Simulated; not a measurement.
# HfSc2O3: what a guessed cell relaxes into, part 3 of 3

Aim: relax a trial structure of HfSc2O3 and see where it ends.

DFT PBE, scalar-relativistic, plane waves, PAW.

## Step 4: Spin check on a coarse mesh

File input.yaml:

```yaml
crystal:
  lattice:
    - [3.0625418372, 0.0, 0.0]
    - [0.0, 3.0625418372, 0.0]
    - [0.0, 0.0, 8.7180946244]
  atoms:
    - { symbol: Hf, position: [0.0, 0.0, 0.0] }
    - { symbol: Sc, position: [0.0, 0.5, 0.644900965], spin: 1.0 }
    - { symbol: Sc, position: [0.5, 0.0, 0.355099035], spin: 1.0 }
    - { symbol: O, position: [0.0, 0.5, 0.3913606185] }
    - { symbol: O, position: [0.5, 0.0, 0.6086393815] }
    - { symbol: O, position: [0.5, 0.5, 0.0] }
basis:
  ecutwfc: 420
kpoints:
  mp_grid: { grid: [6, 6, 2] }
hamiltonian:
  xc: pbe
scf:
  occupations: { method: gaussian, width: 0.1 }
  lower_state_search: "off"
output:
  forces: true
  stress: true
  eigenvalues: true
  populations: true
magnetization:
  spin_polarized: true
```

On the command line:

```bash
> dft run input.yaml --threads 1 --pin off --max-ram 2560MiB --backend cpu --events-out ev --progress --plain --runs-dir out
```

The program printed, cut to the lines that bear on the results:

```text
[...]
SCF converged after 28 iterations
Magnetization: 0.0368 μB (33.0184 up, 32.9816 down)
Absolute magnetization: 0.0381 μB (∫|ρ↑−ρ↓|, with the PAW one-centre terms)
Spin contamination: 0.0005 ħ² per cell (⟨S²⟩ above its minimum at these occupations)
[...]
        0.000000       0.077957       0.000000
        0.000000       0.000000       0.970610
  P = ⅓ Tr σ = 0.3755 GPa (3.755 kbar)
--- Band table (eV; the first three rows and the last of 40) ---
[...]
--- Löwdin populations: 6 sites ---
  site symbol       q [e]    m [muB]
     0     Hf     25.6299     0.0017
     1     Sc     10.0893     0.0171
     2     Sc     10.0893     0.0171
     3      O      6.7164    -0.0002
     4      O      6.7164    -0.0002
     5      O      6.5579     0.0003
  spilling = 0.003042 (of n_electrons = 66.000000)
```

Wall time 70 s (1 thread of Intel Xeon at 2.50GHz (Skylake/Cascade Lake), shared host); peak memory 0.43 GiB.

Site by site:

| atom | Löwdin electrons |
| --- | --- |
| Hf1 | 25.63 |
| Sc2 | 10.09 |
| Sc3 | 10.09 |
| O4 | 6.72 |
| O5 | 6.72 |
| O6 | 6.56 |

The Löwdin counts miss 0.20 of the 66 electrons, which the atomic orbitals do not span, so they are no charges.

The same cell is solved with trial moments on Sc. The largest site moment that stays is 0.01 μB and the cell's total 0.04 μB. The workflow keeps spin only above 0.25 μB on a site, so the next run goes without spin.

## Step 5: Final relaxation

The end of the coarse run is made exact in the group found at a tolerance of 0.06 Å and reduced to its primitive cell.

File input.yaml:

```yaml
crystal:
  lattice:
    - [3.0625418372, 0.0, 0.0]
    - [0.0, 3.0625418372, 0.0]
    - [0.0, 0.0, 8.7180946244]
  atoms:
    - { symbol: Hf, position: [0.0, 0.0, 0.0] }
    - { symbol: Sc, position: [0.0, 0.5, 0.644900965] }
    - { symbol: Sc, position: [0.5, 0.0, 0.355099035] }
    - { symbol: O, position: [0.0, 0.5, 0.3913606185] }
    - { symbol: O, position: [0.5, 0.0, 0.6086393815] }
    - { symbol: O, position: [0.5, 0.5, 0.0] }
basis:
  ecutwfc: 420
kpoints:
  mp_grid: { grid: [12, 12, 6] }
hamiltonian:
  xc: pbe
scf:
  occupations: { method: gaussian, width: 0.1 }
output:
  forces: true
  stress: true
  eigenvalues: true
relax:
  adjacent_minimum: "off"
  f_tol: 0.01
  max_steps: 80
  cell: { stress_tol: 0.05 }
```

On the command line:

```bash
> dft run input.yaml --threads 1 --pin off --max-ram 2560MiB --backend cpu --events-out ev --progress --plain --runs-dir out
```

The program printed:

```text
Warning: RAYON_NUM_THREADS=1 ignored (pool sized by the plan → 1); use --threads N
[... 10 set-up lines as earlier in the session ...]
Crystal: 6 atoms, lattice volume = 81.768 Å³
Basis set: ecut = 420 eV, 1637 PW (Γ), exchange–correlation on 48×48×120 points (8 copies of the dense FFT grid, shifted against one another)
Bands: 40, of which v1, the nominal top of the filled ones, is band 33 counted from 1 (32 counted from 0)
[... 1 set-up line as earlier in the session ...]
Space group: P-4m2 (ITA 115), of the structure as read, at distance tolerance 4.3e-5 Å
k-points: 112 of 864 (time reversal used)
[... 10 set-up lines as earlier in the session ...]
SCF iter   1: F=—  HF=-21703.004617 eV  |F-HF|=—  |Δ(HF+E_count)|=         —  Δρ=9.86e-3  dr2=1.44e-1  ethr=1.77e-3  ⟨swp⟩=4.5  Hψ=14624  notcnv=0
preconditioner: auto → Kerker (q_TF=auto, 2.633 Å⁻¹)  [metal: Δε(μ)=0.007 eV  Ē_g=15.782 eV  σ=0.100 eV  W_gap=0.04  n_scr=26 (ndim 8)  ℏωp=30.2 eV  f_vac=0.000  D(μ)=3.59/eV (n_scr^D=26)]
SCF iter   2: F=—  HF=-21702.993297 eV  |F-HF|=—  |Δ(HF+E_count)|=   1.13e-2  Δρ=5.79e-3  dr2=5.75e-2  ethr=2.18e-4  ⟨swp⟩=1.0  Hψ=5376  notcnv=0
SCF iter   3: F=—  HF=-21702.988712 eV  |F-HF|=—  |Δ(HF+E_count)|=   4.59e-3  Δρ=1.63e-3  dr2=4.02e-3  ethr=8.71e-5  ⟨swp⟩=2.0  Hψ=6326  notcnv=0
SCF iter   4: F=—  HF=-21702.986584 eV  |F-HF|=—  |Δ(HF+E_count)|=   2.13e-3  Δρ=1.12e-3  dr2=2.46e-3  ethr=6.09e-6  ⟨swp⟩=2.0  Hψ=8044  notcnv=0
SCF iter   5: F=—  HF=-21702.986584 eV  |F-HF|=—  |Δ(HF+E_count)|=   4.33e-7  Δρ=5.16e-4  dr2=5.36e-4  ethr=3.73e-6  ⟨swp⟩=1.9  Hψ=4956  notcnv=0
SCF iter   6: F=—  HF=-21702.986577 eV  |F-HF|=—  |Δ(HF+E_count)|=   7.22e-6  Δρ=1.88e-4  dr2=6.81e-5  ethr=8.11e-7  ⟨swp⟩=2.1  Hψ=6129  notcnv=0
SCF iter   7: F=—  HF=-21702.986706 eV  |F-HF|=—  |Δ(HF+E_count)|=   1.29e-4  Δρ=6.68e-5  dr2=9.89e-6  ethr=1.03e-7  ⟨swp⟩=2.0  Hψ=8177  notcnv=0  defer=37
SCF iter   8: F=—  HF=-21702.986705 eV  |F-HF|=—  |Δ(HF+E_count)|=   1.28e-6  Δρ=1.79e-5  dr2=5.61e-7  ethr=1.50e-8  ⟨swp⟩=2.0  Hψ=6384  notcnv=0  defer=37
SCF iter   9: F=—  HF=-21702.986705 eV  |F-HF|=—  |Δ(HF+E_count)|=   1.14e-7  Δρ=7.24e-6  dr2=7.23e-8  ethr=1.52e-10  ⟨swp⟩=8.7  Hψ=18880  notcnv=0
SCF iter  10: F=-21702.986705 eV  HF=-21702.986705 eV  |F-HF|=2.30e-9  |Δ(HF+E_count)|=   2.35e-8  Δρ=2.21e-6  dr2=4.65e-9  ethr=1.10e-10  ⟨swp⟩=4.3  Hψ=14620  notcnv=0
SCF 1 converged in 10 iterations: F = -21702.986705 eV  dr2 = 4.65e-9
relax step   1: F+E_penalty+E_count = -21702.98670477 eV  Δ(F+E_penalty+E_count) = +0.000e0 eV  max|allowed force component| = 2.546e-2 eV/Å  Δτ_max = 0.0000 Å  P = +0.324 GPa  Ω = 81.768 Å³  (10 SCF iters, dr2 threshold 1.00e-7 eV, accepted)
Crystal: 6 atoms, lattice volume = 84.445 Å³
Basis set: ecut = 420 eV, 1647 PW (Γ), exchange–correlation on 48×48×120 points (8 copies of the dense FFT grid, shifted against one another)
[... 2 set-up lines as earlier in the session ...]
iter 1 solved again at ethr=5.56e-4 eV; its pass at ethr=3.10e-3 eV (dr2=3.67e-1 eV) is discarded
SCF iter   1: F=—  HF=-21702.994290 eV  |F-HF|=—  |Δ(HF+E_count)|=         —  Δρ=8.80e-3  dr2=3.67e-1  ethr=5.56e-4  ⟨swp⟩=1.0  Hψ=22199  notcnv=0
preconditioner: auto → Kerker (q_TF=auto, 2.619 Å⁻¹)  [metal: Δε(μ)=0.019 eV  Ē_g=15.663 eV  σ=0.100 eV  W_gap=0.11  n_scr=26 (ndim 8)  ℏωp=29.7 eV  f_vac=0.009  D(μ)=4.27/eV (n_scr^D=48)]
SCF iter   2: F=—  HF=-21702.977930 eV  |F-HF|=—  |Δ(HF+E_count)|=   1.64e-2  Δρ=4.59e-3  dr2=1.33e-1  ethr=5.55e-4  ⟨swp⟩=1.0  Hψ=4480  notcnv=0
SCF iter   3: F=—  HF=-21702.969859 eV  |F-HF|=—  |Δ(HF+E_count)|=   8.07e-3  Δρ=1.18e-3  dr2=5.91e-3  ethr=2.02e-4  ⟨swp⟩=1.7  Hψ=4612  notcnv=0  defer=1
SCF iter   4: F=—  HF=-21702.969555 eV  |F-HF|=—  |Δ(HF+E_count)|=   3.04e-4  Δρ=9.27e-4  dr2=9.30e-4  ethr=8.95e-6  ⟨swp⟩=2.0  Hψ=8509  notcnv=0  defer=2
SCF iter   5: F=—  HF=-21702.968983 eV  |F-HF|=—  |Δ(HF+E_count)|=   5.72e-4  Δρ=3.95e-4  dr2=2.37e-4  ethr=1.41e-6  ⟨swp⟩=2.0  Hψ=8163  notcnv=0  defer=2
SCF iter   6: F=—  HF=-21702.968939 eV  |F-HF|=—  |Δ(HF+E_count)|=   4.42e-5  Δρ=1.15e-4  dr2=2.03e-5  ethr=3.60e-7  ⟨swp⟩=2.0  Hψ=6506  notcnv=0  defer=2
SCF iter   7: F=—  HF=-21702.968940 eV  |F-HF|=—  |Δ(HF+E_count)|=   4.89e-7  Δρ=3.47e-5  dr2=2.06e-6  ethr=3.08e-8  ⟨swp⟩=2.0  Hψ=6572  notcnv=0  defer=2
SCF iter   8: F=-21702.968939 eV  HF=-21702.968939 eV  |F-HF|=2.66e-8  |Δ(HF+E_count)|=   7.17e-7  Δρ=1.40e-5  dr2=1.95e-7  ethr=9.09e-10  ⟨swp⟩=8.1  Hψ=20310  notcnv=0
the search or the solves at the SCF's close seem to have found levels that the self-consistency loop had missed (the run counts 1). By its estimate they hold under 1e-12 electrons; where the run keeps them, the occupations were computed again with them
SCF 2 converged in 8 iterations: F = -21702.968939 eV  dr2 = 1.95e-7
relax step   2: F+E_penalty+E_count = -21702.96893902 eV  Δ(F+E_penalty+E_count) = +1.777e-2 eV  max|allowed force component| = 1.136e-1 eV/Å  Δτ_max = 0.0437 Å  P = -1.054 GPa  Ω = 84.445 Å³  energy of the carried Pulay correction = -7.870e-3 eV  (8 SCF iters, dr2 threshold 6.00e-7 eV, rejected (line search))
Crystal: 6 atoms, lattice volume = 82.668 Å³
iter 1 solved again at ethr=2.02e-4 eV; its pass at ethr=3.10e-3 eV (dr2=1.33e-1 eV) is discarded
SCF iter   1: F=—  HF=-21702.997581 eV  |F-HF|=—  |Δ(HF+E_count)|=         —  Δρ=5.55e-3  dr2=1.30e-1  ethr=2.02e-4  ⟨swp⟩=1.0  Hψ=23193  notcnv=0
preconditioner: auto → Kerker (q_TF=auto, 2.628 Å⁻¹)  [metal: Δε(μ)=0.017 eV  Ē_g=15.710 eV  σ=0.100 eV  W_gap=0.10  n_scr=26 (ndim 8)  ℏωp=30.0 eV  f_vac=0.000  D(μ)=3.67/eV (n_scr^D=26)]
SCF iter   2: F=—  HF=-21702.991311 eV  |F-HF|=—  |Δ(HF+E_count)|=   6.27e-3  Δρ=2.93e-3  dr2=4.99e-2  ethr=1.97e-4  ⟨swp⟩=1.0  Hψ=4480  notcnv=0
SCF iter   3: F=—  HF=-21702.988160 eV  |F-HF|=—  |Δ(HF+E_count)|=   3.15e-3  Δρ=8.45e-4  dr2=2.58e-3  ethr=7.57e-5  ⟨swp⟩=1.7  Hψ=4558  notcnv=0
SCF iter   4: F=—  HF=-21702.987749 eV  |F-HF|=—  |Δ(HF+E_count)|=   4.10e-4  Δρ=6.30e-4  dr2=4.90e-4  ethr=3.91e-6  ⟨swp⟩=2.0  Hψ=8153  notcnv=0
SCF iter   5: F=—  HF=-21702.987549 eV  |F-HF|=—  |Δ(HF+E_count)|=   2.00e-4  Δρ=2.80e-4  dr2=1.28e-4  ethr=7.42e-7  ⟨swp⟩=2.5  Hψ=7503  notcnv=0
SCF iter   6: F=—  HF=-21702.987526 eV  |F-HF|=—  |Δ(HF+E_count)|=   2.30e-5  Δρ=7.56e-5  dr2=9.56e-6  ethr=1.94e-7  ⟨swp⟩=2.0  Hψ=5730  notcnv=0
SCF iter   7: F=—  HF=-21702.987654 eV  |F-HF|=—  |Δ(HF+E_count)|=   1.28e-4  Δρ=2.74e-5  dr2=1.13e-6  ethr=1.45e-8  ⟨swp⟩=2.0  Hψ=8234  notcnv=0
SCF iter   8: F=—  HF=-21702.987653 eV  |F-HF|=—  |Δ(HF+E_count)|=   8.39e-8  Δρ=1.31e-5  dr2=1.54e-7  ethr=1.71e-9  ⟨swp⟩=2.0  Hψ=7457  notcnv=0
SCF iter   9: F=—  HF=-21702.987653 eV  |F-HF|=—  |Δ(HF+E_count)|=   1.39e-8  Δρ=4.73e-6  dr2=3.39e-8  ethr=2.33e-10  ⟨swp⟩=2.0  Hψ=6659  notcnv=0
SCF iter  10: F=—  HF=-21702.987653 eV  |F-HF|=—  |Δ(HF+E_count)|=  8.69e-10  Δρ=2.04e-6  dr2=6.21e-9  ethr=5.14e-11  ⟨swp⟩=2.0  Hψ=8212  notcnv=0
SCF iter  11: F=—  HF=-21702.987653 eV  |F-HF|=—  |Δ(HF+E_count)|=  5.49e-10  Δρ=8.32e-7  dr2=6.31e-10  ethr=9.41e-12  ⟨swp⟩=2.0  Hψ=6864  notcnv=0
SCF iter  12: F=-21702.987653 eV  HF=-21702.987653 eV  |F-HF|=7.28e-12  |Δ(HF+E_count)|=  6.91e-11  Δρ=2.64e-7  dr2=5.44e-11  ethr=1.00e-12  ⟨swp⟩=3.6  Hψ=18369  notcnv=0
the search or the solves at the SCF's close seem to have found levels that the self-consistency loop had missed (the run counts 2). By its estimate they hold under 1e-12 electrons; where the run keeps them, the occupations were computed again with them
SCF 3 converged in 12 iterations: F = -21702.987653 eV  dr2 = 5.44e-11
relax step   3: F+E_penalty+E_count = -21702.98765349 eV  Δ(F+E_penalty+E_count) = -9.487e-4 eV  max|allowed force component| = 2.314e-2 eV/Å  Δτ_max = 0.0145 Å  P = -0.029 GPa  Ω = 82.668 Å³  energy of the carried Pulay correction = -2.674e-3 eV  (12 SCF iters, accepted)
[... 11 lines left out ...]
relax step   4: F+E_penalty+E_count = -21702.98738793 eV  Δ(F+E_penalty+E_count) = +2.656e-4 eV  max|allowed force component| = 4.561e-2 eV/Å  Δτ_max = 0.0089 Å  P = -0.228 GPa  Ω = 82.645 Å³  energy of the carried Pulay correction = -2.607e-3 eV  (7 SCF iters, dr2 threshold 3.35e-8 eV, rejected (line search))
[... 14 lines left out ...]
relax step   5: F+E_penalty+E_count = -21702.98809516 eV  Δ(F+E_penalty+E_count) = -4.417e-4 eV  max|allowed force component| = 1.777e-3 eV/Å  Δτ_max = 0.0042 Å  P = +0.008 GPa  Ω = 82.573 Å³  energy of the carried Pulay correction = -2.393e-3 eV  (10 SCF iters, accepted)
[... 10 lines left out ...]
relax step   6: F+E_penalty+E_count = -21702.99068559 eV  Δ(F+E_penalty+E_count) = -2.590e-3 eV  max|allowed force component| = 1.744e-3 eV/Å  Δτ_max = 0.0000 Å  P = +0.060 GPa  Ω = 82.573 Å³  stress off target by 9.45e-2 GPa  SCF on the basis re-selected at this cell (its energy is not comparable with the rows above)  (6 SCF iters)
[... 11 lines left out ...]
relax step   7: F+E_penalty+E_count = -21702.99045597 eV  Δ(F+E_penalty+E_count) = +2.296e-4 eV  max|allowed force component| = 2.782e-3 eV/Å  Δτ_max = 0.0013 Å  P = -0.029 GPa  Ω = 82.661 Å³  energy of the carried Pulay correction = -2.519e-4 eV  (6 SCF iters, dr2 threshold 2.23e-8 eV, accepted)
iter 1 solved again at ethr=6.53e-8 eV; its pass at ethr=3.10e-3 eV (dr2=4.31e-5 eV) is discarded
SCF iter   1: F=—  HF=-21702.990609 eV  |F-HF|=—  |Δ(HF+E_count)|=         —  Δρ=4.09e-5  dr2=7.68e-8  ethr=6.53e-8  ⟨swp⟩=3.4  Hψ=26398  notcnv=0
preconditioner: auto → Kerker (q_TF=auto, 2.628 Å⁻¹)  [metal: Δε(μ)=0.016 eV  Ē_g=15.681 eV  σ=0.100 eV  W_gap=0.09  n_scr=26 (ndim 8)  ℏωp=30.0 eV  f_vac=0.000  D(μ)=3.93/eV (n_scr^D=32)]
SCF iter   2: F=—  HF=-21702.990744 eV  |F-HF|=—  |Δ(HF+E_count)|=   1.34e-4  Δρ=2.06e-5  dr2=2.02e-8  ethr=1.16e-10  ⟨swp⟩=3.0  Hψ=10284  notcnv=0
SCF iter   3: F=—  HF=-21702.990746 eV  |F-HF|=—  |Δ(HF+E_count)|=   2.07e-6  Δρ=9.38e-6  dr2=6.90e-9  ethr=3.07e-11  ⟨swp⟩=2.0  Hψ=6758  notcnv=0
SCF iter   4: F=—  HF=-21702.990746 eV  |F-HF|=—  |Δ(HF+E_count)|=   5.18e-7  Δρ=7.46e-7  dr2=1.47e-9  ethr=1.04e-11  ⟨swp⟩=2.0  Hψ=6441  notcnv=0
SCF iter   5: F=—  HF=-21702.990746 eV  |F-HF|=—  |Δ(HF+E_count)|=   2.55e-9  Δρ=7.45e-7  dr2=6.29e-10  ethr=2.22e-12  ⟨swp⟩=2.0  Hψ=7237  notcnv=0
SCF iter   6: F=—  HF=-21702.990746 eV  |F-HF|=—  |Δ(HF+E_count)|=   2.18e-9  Δρ=3.14e-7  dr2=1.11e-10  ethr=1.00e-12  ⟨swp⟩=2.4  Hψ=6455  notcnv=0
SCF iter   7: F=-21702.990746 eV  HF=-21702.990746 eV  |F-HF|=1.09e-11  |Δ(HF+E_count)|=  9.09e-11  Δρ=1.36e-7  dr2=8.24e-12  ethr=1.00e-12  ⟨swp⟩=4.5  Hψ=15090  notcnv=0
SCF 8 converged in 7 iterations: F = -21702.990746 eV  dr2 = 8.24e-12
relax step   8: F+E_penalty+E_count = -21702.99074628 eV  Δ(F+E_penalty+E_count) = -2.903e-4 eV  max|allowed force component| = 2.903e-3 eV/Å  Δτ_max = 0.0000 Å  P = -0.027 GPa  Ω = 82.661 Å³  stress off target by 3.90e-2 GPa  SCF on the basis re-selected at this cell (its energy is not comparable with the rows above)  (7 SCF iters)
basis re-selected at this cell: Δ(F+E_penalty+E_count) = -2.903e-4 eV, ΔP = +0.003 GPa vs the last step (what re-selecting the basis moved, of the pressure what is left beyond the Pulay correction that the steps carried, after the strain that the cell walked since its last selection, with what the two solves' SCF thresholds leave and, on support functions, any second-order correction that the steps lacked; it is no measure of the basis error at this ecutwfc). This SCF's stress stands 3.90e-2 GPa from its target on what of the cell is left free (relax.cell.stress_tol is 5.00e-2 GPa) and its largest allowed force component is 2.90e-3 eV/Å (relax.f_tol is 1.00e-2 eV/Å): within both
SCF converged after 7 iterations
Free energy (F): -21702.990746 eV
Harris-Foulkes:  -21702.990746 eV  (|F-HF|=1.09e-11)
Internal energy: -21702.971076 eV  (E = F + TS)
E sigma→0 (E₀):  -21702.980911 eV
Entropy (-TS):   -0.019671 eV (-3.278 meV/atom)
Fermi energy:    14.474383 eV
--- Per-component energies (eV) ---
  E_band       = -332.253211
  E_kinetic    = 1478.912436
  E_local      = -9232.416070  (includes V_loc(G=0)·N_el)
  E_nonlocal   = -937.514619
  E_hartree    = 4042.496411
  E_xc         = -733.649509
  E_vxc        = -811.988836  (∫ρ·V_xc dr)
  E_paw        = -9311.670464  (= ΣΔE_a)
  E_vpaw       = 1085.753696  (= ΣTr[D̂ρ^β])
  E_aug_tail   = 0.007292  (compensation charges beyond the density's cutoff)
  E_ewald      = -7009.136553
  E_smearing   = -0.019671  (= −TS)
  E_closure    = -0.000000  (closes the sum)
  Σ components = -21702.990746   (vs F -21702.990746, Δ=0.00e0)
--- Forces (eV/Å), atoms counted from 1 ---
  atom   1  Hf    -0.00000000     0.00000000     0.00000000
  atom   2  Sc     0.00000000    -0.00000000    -0.00290279
  atom   3  Sc     0.00000000    -0.00000000     0.00290279
  atom   4  O     -0.00000000     0.00000000    -0.00044460
  atom   5  O     -0.00000000     0.00000000     0.00044460
  atom   6  O     -0.00000000     0.00000000     0.00000000
  max |Σ_I F_I| component: 1.56e-17 eV/Å
--- Stress (GPa, compression-positive) ---
       -0.038990      -0.000000      -0.000000
       -0.000000      -0.038990       0.000000
       -0.000000       0.000000      -0.002552
  P = ⅓ Tr σ = -0.0268 GPa (-0.268 kbar)
--- Band table (eV; the first three rows and the last of 112) ---
  k-point 0: bands = ["-48.3750", "-36.0847", "-36.0442", "-16.9992", "-16.9197", "-16.9197", "-14.9664", "-14.6707", "-14.5534", "-14.5534", "-14.4549", "-14.4549", "-6.9684", "-6.1805", "-5.7561", "1.6552", "1.6552", "1.7072", "1.7103", "1.7395", "1.7671", "1.7671", "7.5309", "7.8010", "9.0756", "9.0756", "9.0960", "9.0960", "9.4192", "9.9566", "9.9566", "11.2815", "11.9832", "12.8851", "13.6488", "15.2841", "16.2968", "16.2968", "16.4902", "16.4902"]
  k-point 1: bands = ["-48.3750", "-36.0847", "-36.0442", "-16.9993", "-16.9197", "-16.9197", "-14.9657", "-14.6714", "-14.5534", "-14.5534", "-14.4548", "-14.4548", "-6.9679", "-6.1810", "-5.7560", "1.6552", "1.6552", "1.7072", "1.7103", "1.7395", "1.7671", "1.7671", "7.4973", "7.8867", "9.0757", "9.0757", "9.0967", "9.0967", "9.2500", "9.9571", "9.9571", "11.5132", "11.9854", "12.8861", "13.6473", "15.0413", "16.2054", "16.2054", "16.6111", "16.6111"]
  k-point 2: bands = ["-48.3750", "-36.0847", "-36.0441", "-16.9993", "-16.9197", "-16.9197", "-14.9641", "-14.6730", "-14.5534", "-14.5534", "-14.4548", "-14.4548", "-6.9670", "-6.1820", "-5.7558", "1.6552", "1.6552", "1.7072", "1.7103", "1.7395", "1.7671", "1.7671", "7.4541", "8.0722", "8.9256", "9.0751", "9.0751", "9.0972", "9.0972", "9.9576", "9.9576", "11.9696", "12.0051", "12.8799", "13.6545", "14.5265", "16.1077", "16.1077", "16.6778", "16.7780"]
  k-point 111: bands = ["-48.3034", "-35.9662", "-35.9662", "-17.5020", "-17.5020", "-16.8602", "-14.9721", "-14.8889", "-14.8701", "-14.7874", "-14.7150", "-14.7150", "-6.7254", "-5.7273", "-5.7273", "1.6872", "1.6949", "1.6949", "1.7532", "1.7532", "1.7557", "1.7608", "7.4873", "7.5463", "8.2932", "8.2932", "8.9229", "8.9229", "8.9316", "9.1709", "9.2148", "13.5229", "13.5229", "14.0840", "14.2289", "14.5593", "15.3768", "17.2701", "17.2701", "17.6287"]
--- Relaxed structure (6 steps of the walk, 4 accepted, 2 SCFs on fresh bases) ---
  F+E_penalty+E_count = -21702.99074628 eV   max|allowed force component| = 2.903e-3 eV/Å   (the final SCF, on the basis selected at the relaxed cell)
  cell:  # Å, volume = 82.6606 Å³
    - [3.0596251593534234, -3.5671656499601047e-34, -1.3341911680034932e-18]
    - [-3.5671656499601047e-34, 3.0596251593534234, -2.7178404952076988e-34]
    - [-3.798023167685989e-18, -7.736838179134893e-34, 8.830024233198994]
  atoms:
    - { symbol: Hf, position: [5.366327405711502e-33, 0.0, -3.3163276126904067e-20] }
    - { symbol: Sc, position: [1.015253160254258e-19, 0.5, 0.6436160199272509] }
    - { symbol: Sc, position: [0.5, -2.1382117680737565e-50, 0.35638398007274924] }
    - { symbol: O, position: [-5.758798396078115e-20, 0.5, 0.39208947509593933] }
    - { symbol: O, position: [0.5, 0.0, 0.6079105249040608] }
    - { symbol: O, position: [0.5, 0.5, -3.316327612690407e-20] }
```

Wall time 8.8 min (1 thread of Intel Xeon at 2.50GHz (Skylake/Cascade Lake), shared host); peak memory 0.59 GiB.

Step by step:

| step | energy from step 1 (eV/cell) | largest force component (eV/Å) | pressure (GPa) | volume (Å³) |
| --- | --- | --- | --- | --- |
| 1 | 0.0000 | 0.0255 | 0.32 | 81.77 |
| 2 | 0.0178 | 0.1136 | -1.05 | 84.45 |
| 3 | -0.0009 | 0.0231 | -0.03 | 82.67 |
| 4 | -0.0007 | 0.0456 | -0.23 | 82.65 |
| 5 | -0.0014 | 0.0018 | 0.01 | 82.57 |
| 6 | -0.0040 | 0.0017 | 0.06 | 82.57 |
| 7 | -0.0038 | 0.0028 | -0.03 | 82.66 |
| 8 | -0.0040 | 0.0029 | -0.03 | 82.66 |

Step 1 is the start. Steps 6, 8 each repeat the geometry before them on a plane-wave basis chosen anew, so the energy can jump there without any move. Steps 2, 4 were tried and not accepted.

|  | before | after | change |
| --- | --- | --- | --- |
| a (Å) | 3.063 | 3.060 | -0.1 % |
| b (Å) | 3.063 | 3.060 | -0.1 % |
| c (Å) | 8.718 | 8.830 | +1.3 % |
| volume (Å³/atom) | 13.63 | 13.78 | +1.1 % |
| shortest distance (Å) | 2.166 | 2.163 | -0.1 % |
| space group (0.01 Å) | P-4m2 | P-4m2 | same |

The run keeps the 8 symmetry operations of the start, so it could not have lowered the symmetry.

## Step 6: Outcome

What follows sums up all 3 parts. Changes of volume or cell count from the first structure of part 1.

| quantity | value |
| --- | --- |
| symmetry at the end (tolerance 0.05 Å) | space group P-4m2 (No. 115) |
| conventional cell | a = 3.060 Å, b = 3.060 Å, c = 8.830 Å, α = 90.00°, β = 90.00°, γ = 90.00° |
| volume | 13.78 Å³/atom |
| energy over the elements (uncorrected; H, N, O, F and Cl as molecules) | -2.52 eV/atom |
| gap on the mesh | none (metal) |

The space group P-4m2 (No. 115) is kept, and the volume per atom shrinks by 2.4 % from the first guess. A negative formation energy is needed for stability but isn't enough; other structures and compounds were not set against it here. No finished test with a distortion of lower symmetry is shown, so the end may be a saddle point. The runs treat Hf without spin-orbit coupling. Other magnetic orders were not searched.
